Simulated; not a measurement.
**I in [Kr] 4d10 5s2 5p4.5 5d0.5: an all-electron calculation**

What are the levels of neutral iodine, how large are its shells, and how does its energy divide?

Method: non-relativistic Kohn-Sham, LDA (Slater exchange, Perdew-Wang correlation), spin-polarised, spherical densities, point nucleus; open shells are filled with parallel spins first. Code: a radial shooting solver on a logarithmic mesh, Libxc functionals.

**1. The system**

```
element       : iodine (Z = 53)
charge        : 0
electrons     : 53
configuration : [Kr] 4d10 5s2 5p4.5 5d0.5
```

In the logs a row gives level, spin channel, occupation and eigenvalue; Etot, Ekin, Encl (electron-nucleus), Eh (Hartree) and Exc are energies, all in hartree; err is the last residual, it the number of iterations.

**2. The calculation**

The run's settings:

```text
Z 53
configuration [Kr] 4d10 5s2 5p4.5 5d0.5
relativity non-relativistic
functional lda,pw
spin polarised
nucleus point
```

The log of the run:

```text
1s      1   1.0000       -1161.89099978
2s      1   1.0000        -175.17625136
2p      1   3.0000        -164.70663856
3s      1   1.0000         -35.34575187
3p      1   3.0000         -30.93359425
3d      1   5.0000         -22.70313265
4s      1   1.0000          -6.21856143
4p      1   3.0000          -4.67539765
4d      1   5.0000          -2.04169000
5s      1   1.0000          -0.69969041
5p      1   3.0000          -0.36311256
5d      1   0.5000          -0.01551535
1s      2   1.0000       -1161.88909641
2s      2   1.0000        -175.17516308
2p      2   3.0000        -164.70503912
3s      2   1.0000         -35.34394584
3p      2   3.0000         -30.93163950
3d      2   5.0000         -22.70130566
4s      2   1.0000          -6.21455646
4p      2   3.0000          -4.67097175
4d      2   5.0000          -2.03507237
5s      2   1.0000          -0.66767777
5p      2   1.5000          -0.33161125
5d      2   0.0000          -0.00881986
Etot -6914.608519531938
Ekin 6910.962632047183
Encl -16415.81096522301
Eh 2760.731850009638
Exc -170.4920363657509
err 2.3223664390681086e-09
it 17
```

**3. Orbitals and density**

From the orbitals of this run (lengths in bohr):

```
  level  occupation  energy (eV)      <r>  outermost maximum (interpolated)  90 % within  nodes
  1s up           1       -31617  0.02870                            0.0190       0.0510      0
1s down           1       -31617  0.02870                            0.0190       0.0510      0
  2s up           1      -4766.8   0.1236                             0.105        0.190      1
2s down           1      -4766.8   0.1236                             0.105        0.190      1
  2p up           3      -4481.9   0.1052                            0.0820        0.170      0
2p down           3      -4481.9   0.1052                            0.0820        0.170      0
  3s up           1      -961.81   0.3284                             0.299        0.481      2
3s down           1      -961.76   0.3284                             0.299        0.481      2
  3p up           3      -841.75   0.3187                             0.286        0.477      1
3p down           3      -841.69   0.3186                             0.286        0.477      1
  3d up           5      -617.78   0.2891                             0.232        0.453      0
3d down           5      -617.73   0.2891                             0.232        0.453      0
  4s up           1      -169.22   0.7705                             0.708         1.11      3
4s down           1      -169.11   0.7703                             0.708         1.11      3
  4p up           3      -127.22   0.8053                             0.726         1.18      2
4p down           3      -127.10   0.8049                             0.727         1.18      2
  4d up           5      -55.557   0.9161                             0.775         1.40      1
4d down           5      -55.377   0.9141                             0.775         1.39      1
  5s up           1      -19.040    2.019                              1.76         2.94      4
5s down           1      -18.168    2.019                              1.76         2.95      4
  5p up           3       -9.881    2.410                              2.02         3.60      3
5p down         1.5       -9.024    2.431                              2.02         3.65      3
  5d up         0.5       -0.422    9.563                              4.91         16.5      2
5d down           0       -0.240    13.14                              11.9         21.3      2
```

Radial density 4πr²ρ:

```
r (bohr)  4πr²ρ (e/bohr)
0.000945           1.064
 0.00158           2.772
 0.00265           6.998
 0.00443           16.15
 0.00744           33.24
  0.0124           55.05
  0.0207           66.72
  0.0349           59.58
  0.0582           70.45
  0.0971           86.25
   0.163           63.71
   0.272           71.54
   0.458           26.42
   0.765           27.61
    1.28           8.694
    2.15           3.714
    3.58          0.8014
    5.98         0.06044
    10.1         0.03441
    16.8         0.01258
```

Slater integrals of the outer shells (eV):

```
integral  shells  value
      F0  5d, 5d  2.634
      F2  5d, 5d  1.121
      F4  5d, 5d  0.682
      F0  5d, 5p  3.877
      F2  5d, 5p  0.981
      G1  5d, 5p  0.861
      G3  5d, 5p  0.511
      F0  5d, 5s  3.930
      G2  5d, 5s  0.443
      F0  5d, 4d  4.026
```

X-ray form factor f at sin θ/λ (1/Å): 0.05: 51.59, 0.15: 45.57, 0.25: 39.25, 0.4: 31.93, 0.6: 24.65, 1: 17.07, 1.5: 11.85.

**4. Summary of results**

```
                        quantity                   value
                    total energy     -6914.60852 hartree
exchange-correlation share of it                  2.47 %
                            −T/E                  0.9995
          highest occupied level        5d up, -0.422 eV
    most extended occupied level  5d up, <r> = 9.56 bohr
 radius at density 0.001 e/bohr³               4.48 bohr
    maxima of the radial density                       4
```

**Reading.** 5 principal shells are occupied and 4 maxima appear in the radial density; where shells overlap, one shows as a shoulder or not at all. The ratio −T/E is 0.9995; for a non-relativistic Coulomb system it is 1 up to the kinetic part of correlation. This is not the tabulated ground configuration, so its levels and sizes aren't those of the ground state, and no measured value stands beside it.

Timing: the run behind this took 0.26 s of wall time on one thread (processor not recorded).
